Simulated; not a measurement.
# A Cs vacancy in perovskite CsCaF3, 39 atoms, charge −1, part 2 of 3

unnamed code, PAW. The steps go on from the part before.

### 3 Single point with HSE06

Input file in.yaml:

```yaml
crystal:
  lattice:
    - [8.988828, 0.000000, 0.000000]
    - [0.000000, 8.988828, 0.000000]
    - [0.000000, 0.000000, 8.988828]
  atoms:
    - { symbol: Cs, position: [0.999504, 0.000494, 0.000724] }
    - { symbol: Cs, position: [0.999220, 0.000640, 0.500636] }
    - { symbol: Cs, position: [0.999356, 0.500644, 0.000845] }
    - { symbol: Cs, position: [0.998936, 0.500281, 0.500485] }
    - { symbol: Cs, position: [0.499103, 0.000465, 0.000438] }
    - { symbol: Cs, position: [0.499561, 0.000486, 0.500866] }
    - { symbol: Cs, position: [0.499350, 0.500642, 0.000448] }
    - { symbol: Ca, position: [0.251342, 0.252385, 0.252722] }
    - { symbol: Ca, position: [0.251175, 0.252566, 0.748683] }
    - { symbol: Ca, position: [0.251408, 0.748377, 0.252772] }
    - { symbol: Ca, position: [0.251129, 0.748535, 0.748720] }
    - { symbol: Ca, position: [0.747389, 0.252575, 0.252524] }
    - { symbol: Ca, position: [0.747278, 0.252699, 0.748629] }
    - { symbol: Ca, position: [0.747508, 0.748606, 0.252537] }
    - { symbol: Ca, position: [0.747423, 0.748633, 0.748604] }
    - { symbol: F, position: [0.247811, 0.249046, 0.000749] }
    - { symbol: F, position: [0.240044, 0.241136, 0.500729] }
    - { symbol: F, position: [0.248689, 0.751841, 0.000746] }
    - { symbol: F, position: [0.239646, 0.759607, 0.500748] }
    - { symbol: F, position: [0.750815, 0.249741, 0.000583] }
    - { symbol: F, position: [0.758850, 0.241336, 0.500572] }
    - { symbol: F, position: [0.750054, 0.751678, 0.000587] }
    - { symbol: F, position: [0.759226, 0.760198, 0.500566] }
    - { symbol: F, position: [0.999353, 0.248876, 0.249768] }
    - { symbol: F, position: [0.999203, 0.249506, 0.751599] }
    - { symbol: F, position: [0.999485, 0.752123, 0.249043] }
    - { symbol: F, position: [0.999280, 0.751956, 0.752329] }
    - { symbol: F, position: [0.499352, 0.241579, 0.241222] }
    - { symbol: F, position: [0.499236, 0.241487, 0.760231] }
    - { symbol: F, position: [0.499436, 0.759539, 0.241525] }
    - { symbol: F, position: [0.499270, 0.759861, 0.759704] }
    - { symbol: F, position: [0.248641, 0.000405, 0.249839] }
    - { symbol: F, position: [0.248256, 0.000554, 0.751617] }
    - { symbol: F, position: [0.239431, 0.500384, 0.241411] }
    - { symbol: F, position: [0.239643, 0.500537, 0.760171] }
    - { symbol: F, position: [0.750045, 0.000600, 0.249366] }
    - { symbol: F, position: [0.750196, 0.000663, 0.751889] }
    - { symbol: F, position: [0.759154, 0.500657, 0.241335] }
    - { symbol: F, position: [0.758791, 0.500669, 0.759925] }
  symmetry: { detect: false }
kpoints:
  mp_grid: { grid: [1, 1, 1], shift: [0.25, 0.25, 0.25] }
hamiltonian:
  xc: hse06
total_charge: -1
scf:
  occupations: { method: fermi_dirac, width: 0.01 }
output:
  forces: true
  eigenvalues: true
  populations: true
  charged_corrections: { epsilon: 8 }
  eigenstates: { kpoints: [[0.25, 0.25, 0.25]], e_range: [-6.0, 6.0], localisation: true }
```

Started as:

```bash
$ dft run in.yaml --threads 2 --pin off --max-ram 20900MiB --runs-dir r --events-out ev --progress --plain --backend cuda --devices 0, --max-vram 18GiB
```

Log:

```text
Pseudopotentials: kind: paw
Functional definition: HSE06
  parameter a = 0.25
  parameter omega = 0.11/bohr
  exchange = pbe_x - a*pbe_x_sr(omega) + a*exact_x_sr(omega)
  correlation = pbe_c
Crystal: 39 atoms, lattice volume = 726.289 Å³
Basis set: ecut = 420 eV, 14147 PW (Γ), exchange–correlation on 128×128×128 points (8 copies of the dense FFT grid, shifted against one another)
Bands: 195, of which v1, the nominal top of the filled ones, is band 156 counted from 1 (155 counted from 0)
Symmetry: 1 space group operations
k-points: 1
Non-local potential: Cs, projectors of the file, l = 0: 3, l = 1: 2, l = 2: 2, l = 3: 2
Non-local potential: Ca, projectors of the file, l = 0: 3, l = 1: 2, l = 2: 2
Non-local potential: F, projectors of the file, l = 0: 2, l = 1: 2, l = 2: 1
PAW form: soft (Blöchl's): semilocal exchange-correlation on the pseudo side does not see the compensation charge
PAW frozen core: Cs, regenerated for the run's functional, and the local potential with it (the file was generated under x = pbe(κ = 0.804, μ = 0.2195149727645171), c = pbe(β = 0.06672455060314922))
PAW frozen core: Ca, regenerated for the run's functional, and the local potential with it (the file was generated under x = pbe(κ = 0.804, μ = 0.2195149727645171), c = pbe(β = 0.06672455060314922))
PAW frozen core: F, regenerated for the run's functional, and the local potential with it (the file was generated under x = pbe(κ = 0.804, μ = 0.2195149727645171), c = pbe(β = 0.06672455060314922))
PAW one-centre angular grid: Cs, 194 points (default); XC on 96 Gauss nodes
PAW one-centre angular grid: Ca, 110 points (default); XC on 64 Gauss nodes
PAW one-centre angular grid: F, 110 points (default); XC on 64 Gauss nodes
Initial density: superposition of atomic densities (neutral atoms scaled as one to the charged cell's electrons: chi_scale 0, normalization atom), corrected by the library's trained network
Initial wavefunctions: pseudopotential atomic-orbital guess
Functional: x = pbe(κ = 0.804, μ = 0.2195149727645171), c = pbe(β = 0.06672455060314922), warm-up for x = pbe(κ = 0.804, μ = 0.2195149727645171) + 0.25 (exact − pbe) at short range (hse, ω = 0.20786987370883472 Å⁻¹), c = pbe(β = 0.06672455060314922); HSE06 as pw.x's `hse` composes it (authors' and Libxc's form: `xc: wpbeh`)
SCF iter   1: F=—  HF=-73694.173235 eV  |F-HF|=—  |Δ(HF+E_count)|=         —  Δρ=8.26e-3  dr2=3.28e-1  ethr=1.77e-3  ⟨swp⟩=15.0  Hψ=1174  notcnv=0
preconditioner: auto → none  [insulator: Δε(μ)=7.582 eV  Ē_g=16.739 eV  σ=0.010 eV  W_gap=1.00  n_scr=170 (ndim 8)  ℏωp=23.7 eV  f_vac=0.082  D(μ)=0.00/eV (n_scr^D=0)]
SCF iter   2: F=—  HF=-73694.106038 eV  |F-HF|=—  |Δ(HF+E_count)|=   6.72e-2  Δρ=3.99e-3  dr2=7.56e-2  ethr=1.05e-4  ⟨swp⟩=7.0  Hψ=688  notcnv=0
iter 3 solved again at ethr=8.92e-7 eV; its pass at ethr=2.42e-5 eV (dr2=2.78e-3 eV) is discarded
SCF iter   3: F=-73694.084398 eV  HF=-73694.084798 eV  |F-HF|=4.00e-4  |Δ(HF+E_count)|=   2.12e-2  Δρ=5.86e-4  dr2=2.72e-3  ethr=8.92e-7  ⟨swp⟩=10.0  Hψ=1120  notcnv=0
SCF 1 stopped early in 3 iterations: F = -73694.084398 eV  dr2 = 2.72e-3
Initial density: handed on by an earlier stage of this run
Initial wavefunctions: those handed on with the density
Functional: x = pbe(κ = 0.804, μ = 0.2195149727645171) + 0.25 (exact − pbe) at short range (hse, ω = 0.20786987370883472 Å⁻¹), c = pbe(β = 0.06672455060314922); HSE06 as pw.x's `hse` composes it (authors' and Libxc's form: `xc: wpbeh`)
Exchange kernel: α = 0.2500, screened, ω = 0.2079 Å⁻¹, Wigner–Seitz truncation, v(0) = 849.2312 eV·Å³, q-mesh 1×1×1, nearest image of the exchange supercell L = 8.99 Å, pair-density grid 45×45×45, without the augmentation charges, whose exchange is taken in its separable form (sized by the pseudopotential files, 64×64×64 at the most)
Frozen-core exchange: fock
SCF iter   1: F=—  HF=-73731.666590 eV  |F-HF|=—  |Δ(HF+E_count)|=         —  Δρ=7.98e-3  dr2=6.04e-1  ethr=8.72e-6  ⟨swp⟩=13.0  Hψ=1039  notcnv=0
preconditioner: auto → none  [insulator: Δε(μ)=9.862 eV  Ē_g=19.547 eV  σ=0.010 eV  W_gap=1.00  n_scr=170 (ndim 8)  ℏωp=23.7 eV  f_vac=0.077  D(μ)=0.00/eV (n_scr^D=0)]
SCF iter   2: F=—  HF=-73731.484300 eV  |F-HF|=—  |Δ(HF+E_count)|=   1.82e-1  Δρ=5.98e-3  dr2=8.86e-2  ethr=8.72e-6  ⟨swp⟩=7.0  Hψ=793  notcnv=0
SCF iter   3: F=—  HF=-73731.559755 eV  |F-HF|=—  |Δ(HF+E_count)|=   7.55e-2  Δρ=2.10e-3  dr2=2.15e-2  ethr=8.72e-6  ⟨swp⟩=7.0  Hψ=719  notcnv=0
SCF iter   4: F=—  HF=-73731.551546 eV  |F-HF|=—  |Δ(HF+E_count)|=   8.21e-3  Δρ=8.76e-4  dr2=3.50e-3  ethr=6.68e-6  ⟨swp⟩=5.0  Hψ=463  notcnv=0
SCF iter   5: F=—  HF=-73731.550424 eV  |F-HF|=—  |Δ(HF+E_count)|=   1.12e-3  Δρ=1.09e-4  dr2=5.81e-4  ethr=9.22e-7  ⟨swp⟩=6.0  Hψ=522  notcnv=0
SCF iter   6: F=—  HF=-73731.556124 eV  |F-HF|=—  |Δ(HF+E_count)|=   5.70e-3  Δρ=5.98e-4  dr2=1.71e-3  ethr=1.63e-8  ⟨swp⟩=8.0  Hψ=890  notcnv=0  defer=2
SCF iter   7: F=-73731.555550 eV  HF=-73731.555562 eV  |F-HF|=1.25e-5  |Δ(HF+E_count)|=   5.61e-4  Δρ=5.64e-5  dr2=2.12e-5  ethr=1.63e-8  ⟨swp⟩=5.0  Hψ=609  notcnv=0
SCF 2 stopped early in 7 iterations: F = -73731.555550 eV  dr2 = 2.12e-5
  Residual-converged pass: ⟨swp⟩=4.0  Hψ=534  notcnv=0  max |occ|·‖R‖ = 5.7e-6 eV (tolerance 6.7e-6 eV)  dr2=2.12e-5  dr2_onsite=1.32e-6  max |Δocc| = 0.0e0
hybrid outer 1: dexx = +1.142e-1 eV, tail = 1.92e-4 eV
SCF iter   1: F=—  HF=-73731.555249 eV  |F-HF|=—  |Δ(HF+E_count)|=         —  Δρ=1.09e-4  dr2=5.21e-5  ethr=3.07e-7  ⟨swp⟩=10.0  Hψ=637  notcnv=0
preconditioner: auto → none  [insulator: Δε(μ)=9.689 eV  Ē_g=19.413 eV  σ=0.010 eV  W_gap=1.00  n_scr=170 (ndim 8)  ℏωp=23.7 eV  f_vac=0.084  D(μ)=0.00/eV (n_scr^D=0)]
SCF iter   2: F=—  HF=-73731.555233 eV  |F-HF|=—  |Δ(HF+E_count)|=   1.67e-5  Δρ=1.76e-5  dr2=9.65e-7  ethr=1.62e-8  ⟨swp⟩=4.0  Hψ=435  notcnv=0
SCF iter   3: F=—  HF=-73731.555235 eV  |F-HF|=—  |Δ(HF+E_count)|=   2.11e-6  Δρ=9.71e-6  dr2=3.30e-7  ethr=2.30e-10  ⟨swp⟩=9.0  Hψ=735  notcnv=0
SCF iter   4: F=—  HF=-73731.555235 eV  |F-HF|=—  |Δ(HF+E_count)|=   7.59e-8  Δρ=3.56e-6  dr2=6.53e-8  ethr=1.01e-10  ⟨swp⟩=4.0  Hψ=493  notcnv=0
SCF iter   5: F=-73731.555235 eV  HF=-73731.555235 eV  |F-HF|=1.28e-9  |Δ(HF+E_count)|=   1.39e-8  Δρ=1.20e-6  dr2=4.40e-9  ethr=1.56e-11  ⟨swp⟩=4.0  Hψ=437  notcnv=0
SCF 3 converged in 5 iterations: F = -73731.555235 eV  dr2 = 4.40e-9
  Residual-converged pass: ⟨swp⟩=3.0  Hψ=386  notcnv=0  max |occ|·‖R‖ = 1.7e-6 eV (tolerance 2.0e-6 eV)  dr2=4.40e-9  dr2_onsite=4.39e-10  max |Δocc| = 0.0e0
hybrid outer 2: dexx = +2.310e-6 eV, tail = 4.81e-8 eV, Δε = 1.75e-3 eV (about 3.13e-5 eV left of the loop's levels), ΔF = 3.46e-3 eV/Å (tail 2.87e-4)
NSCF: frozen V_eff on 1 k-points
hybrid SCF converged: 2 outer / 12 inner (+3 warm-up), last move |dexx| = 2.31e-6 eV, tail = 4.81e-8 eV
Stability not checked: this state was not tested for a lower state beside it, because the functional holds exact exchange (a hybrid, or Hartree-Fock), whose exchange loop this test does not read (fock_operator; see scf.lower_state_search)
Free energy (F): -73731.555235 eV
Harris-Foulkes:  -73731.555235 eV  (|F-HF|=1.28e-9)
Internal energy: -73731.555235 eV  (E = F + TS)
E sigma→0 (E₀):  -73731.555235 eV
Fermi energy:    5.432863 eV
--- Per-component energies (eV) ---
  E_band       = -2742.465220
  E_kinetic    = 8273.507610
  E_local      = -24035.315375  (includes V_loc(G=0)·N_el)
  E_nonlocal   = 2446.570336
  E_hartree    = 9130.329061
  E_xc         = -3419.623434
  E_vxc        = -3784.618386  (∫ρ·V_xc dr)
  E_exx        = -988.238966  (= α·E_x^exact, valence–valence)
  E_paw        = -47059.902970  (= ΣΔE_a)
  E_vpaw       = -1926.842367  (= ΣTr[D̂ρ^β])
  E_aug_tail   = 0.049322  (compensation charges beyond the density's cutoff)
  E_ewald      = -18075.883656
  E_core_change = -3.047157  (= ΣΔE_core)
  E_smearing   = -0.000000  (= −TS)
  E_closure    = -0.000006  (closes the sum)
  E_deformation_potential = -13.752956  (in the stress; not in F)
  Σ components = -73731.555235   (vs F -73731.555235, Δ=0.00e0)
--- Forces (eV/Å), atoms counted from 1 ---
  atom   1  Cs    -0.00357733     0.00241504    -0.00064158
  atom   2  Cs     0.00523053    -0.00075920    -0.00004061
  atom   3  Cs    -0.00040400    -0.00250291    -0.00484505
  atom   4  Cs     0.00732783     0.00418222     0.00339551
  atom   5  Cs     0.00411822     0.00071987     0.00665575
  atom   6  Cs    -0.00528643     0.00045344    -0.00490385
  atom   7  Cs    -0.00088188    -0.00062481     0.00363567
  atom   8  Ca     0.00714900     0.00564466     0.00746053
  atom   9  Ca     0.00520643     0.00368510    -0.00450026
  atom  10  Ca     0.00877643    -0.00061384     0.00658469
  atom  11  Ca     0.01445916    -0.00441207    -0.00787793
  atom  12  Ca    -0.00985359     0.00325533     0.00514516
  atom  13  Ca    -0.00368219     0.00159007    -0.00316851
  atom  14  Ca    -0.01248873     0.00082889     0.00583066
  atom  15  Ca    -0.01390877    -0.00266934    -0.00318997
  atom  16  F      0.00374188     0.00404400    -0.00354279
  atom  17  F      0.01974431     0.02069829    -0.00083382
  atom  18  F     -0.00270599    -0.00383080    -0.00128516
  atom  19  F      0.01993348    -0.01927442    -0.00059995
  atom  20  F     -0.00428321    -0.00114323     0.00093875
  atom  21  F     -0.02500880     0.01948001     0.00201613
  atom  22  F      0.00270909    -0.00148293    -0.00053288
  atom  23  F     -0.02256727    -0.02330724     0.00232094
  atom  24  F     -0.00095308     0.00388622    -0.00156970
  atom  25  F      0.00233620    -0.00125634     0.00039943
  atom  26  F     -0.00430170    -0.00330627     0.00269953
  atom  27  F     -0.00059586    -0.00207630    -0.00344678
  atom  28  F      0.00150073     0.01852454     0.01746064
  atom  29  F      0.00074241     0.02000146    -0.02135784
  atom  30  F      0.00055476    -0.02028552     0.02052300
  atom  31  F      0.00193576    -0.02064501    -0.02011714
  atom  32  F     -0.00076531    -0.00002743    -0.00065513
  atom  33  F     -0.00047896    -0.00005501     0.00099623
  atom  34  F      0.02324581     0.00138457     0.01761190
  atom  35  F      0.02233937     0.00086699    -0.01940691
  atom  36  F      0.00243030     0.00037118     0.00108393
  atom  37  F      0.00105519     0.00046286    -0.00251162
  atom  38  F     -0.02195392    -0.00475067     0.02101658
  atom  39  F     -0.02100946     0.00066972    -0.02059404
  max |Σ_I F_I| component: 1.70e-4 eV/Å
--- Charged-cell corrections in eV (Makov–Payne, q = -1.000 e, ε = 8.000) ---
  F (periodic)     = -73731.555235  (uncorrected; the corrections below are reported, never added to it)
  E_corr1          = +0.284075  (monopole, q²α_M/2εL)
  F Makov-Payne    = -73731.271159  (F + E_corr1; no measured alignment; for a localised charge, not one spread in a band: unchecked)
--- Band table (eV) ---
  k-point 0: bands = ["-37.0839", "-37.0803", "-37.0802", "-37.0796", "-37.0766", "-37.0761", "-37.0754", "-37.0719", "-20.4555", "-20.4545", "-20.4422", "-20.4419", "-20.4306", "-20.4217", "-20.4009", "-20.3999", "-20.3982", "-20.3826", "-20.3820", "-20.3719", "-20.2469", "-20.1804", "-20.1798", "-20.1677", "-20.1344", "-20.1341", "-20.1180", "-20.0961", "-20.0919", "-20.0915", "-20.0865", "-20.0859", "-17.3944", "-17.3925", "-17.3795", "-17.2600", "-17.1403", "-17.1395", "-17.1253", "-16.6703", "-16.6695", "-16.6690", "-16.6623", "-16.6622", "-16.6573", "-16.6523", "-16.6483", "-16.6480", "-16.6394", "-16.6391", "-16.6352", "-16.2225", "-16.2050", "-16.2047", "-16.2016", "-16.1850", "-16.1848", "-16.1804", "-16.1692", "-16.1687", "-16.1674", "-16.1648", "-16.1644", "-3.7325", "-3.7321", "-3.6080", "-3.5917", "-3.5615", "-3.5609", "-3.4963", "-3.4953", "-3.4553", "-3.3883", "-3.3878", "-3.3157", "-3.3052", "-3.3052", "-3.2850", "-3.1759", "-3.1682", "-3.1667", "-3.1401", "-3.1396", "-3.0546", "-1.0347", "-0.9232", "-0.9226", "-0.9218", "-0.7628", "-0.7615", "-0.7608", "-0.5983", "-0.5931", "-0.5926", "-0.5855", "-0.5847", "-0.5407", "-0.5399", "-0.4894", "-0.3474", "-0.3472", "-0.3266", "-0.2770", "-0.2454", "-0.2146", "-0.2142", "-0.1853", "-0.1842", "-0.1837", "-0.1550", "-0.1541", "-0.1537", "-0.1072", "-0.1068", "-0.0421", "-0.0358", "-0.0351", "-0.0084", "0.0079", "0.0534", "0.0537", "0.0734", "0.0747", "0.0931", "0.1092", "0.1106", "0.1532", "0.1537", "0.1875", "0.1878", "0.2143", "0.2180", "0.2428", "0.2495", "0.2942", "0.2945", "0.3093", "0.3098", "0.3488", "0.3561", "0.3643", "0.3652", "0.4192", "0.4196", "0.4275", "0.4544", "0.4622", "0.4631", "0.5196", "0.5204", "0.5396", "0.5445", "0.5453", "0.5821", "0.5828", "0.5841", "10.2715", "11.1840", "11.4657", "11.4666", "11.6584", "11.6596", "11.7962", "11.7980", "11.8029", "11.8746", "11.8979", "11.9002", "11.9924", "11.9939", "12.0288", "12.0649", "12.1110", "12.1121", "12.1241", "12.1787", "12.1824", "12.1847", "12.2612", "12.2625", "12.3229", "12.3696", "12.4102", "12.4110", "12.4697", "12.4715", "12.5673", "12.6536", "12.6555", "12.7332", "12.7781", "12.7784", "12.9252", "13.0147", "13.0160"]
--- Löwdin populations: 39 sites ---
  site symbol       q [e]
     0     Cs      8.1057
     1     Cs      8.1065
     2     Cs      8.1065
     3     Cs      8.0910
     4     Cs      8.1065
     5     Cs      8.0911
     6     Cs      8.0910
     7     Ca      8.2379
     8     Ca      8.2361
     9     Ca      8.2360
    10     Ca      8.2361
    11     Ca      8.2361
    12     Ca      8.2361
    13     Ca      8.2361
    14     Ca      8.2379
    15      F      7.8046
    16      F      7.8067
    17      F      7.8046
    18      F      7.8058
    19      F      7.8046
    20      F      7.8058
    21      F      7.8045
    22      F      7.8067
    23      F      7.8045
    24      F      7.8046
    25      F      7.8046
    26      F      7.8045
    27      F      7.8067
    28      F      7.8058
    29      F      7.8058
    30      F      7.8068
    31      F      7.8045
    32      F      7.8046
    33      F      7.8067
    34      F      7.8058
    35      F      7.8046
    36      F      7.8045
    37      F      7.8058
    38      F      7.8067
  spilling = 0.006665 (of n_electrons = 312.000000)
```

Wall time 27 s (1 × NVIDIA H100 80GB HBM3 with 2 threads of AMD EPYC 7R13, shared host); peak host memory 2.1 GiB.

At the single k point (¼, ¼, ¼) the filled levels end at 0.584 eV and the empty ones begin at 10.271 eV, a spacing of 9.69 eV.

The states next to the gap (eigenstates.tsv), from the top filled level:

```
level (eV)  spin  filling  atoms sharing it  main element  its share  largest atom
     -0.06  both     2.00              19.9             F       0.97             –
     -0.04  both     2.00              22.0             F       0.99             –
     -0.04  both     2.00              19.5             F       0.94             –
     -0.04  both     2.00              20.0             F       0.94    F33 (0.10)
      0.00  both     2.00              21.8             F       0.94             –
      0.00  both     2.00              22.3             F       0.94             –
      0.00  both     2.00              24.5             F       0.94             –
      9.69  both     0.00              23.4             F       0.79             –
```

Forces by HSE06 reach 0.03 eV/Å at most on these atoms (on F23).

[end of part 2 of 3]
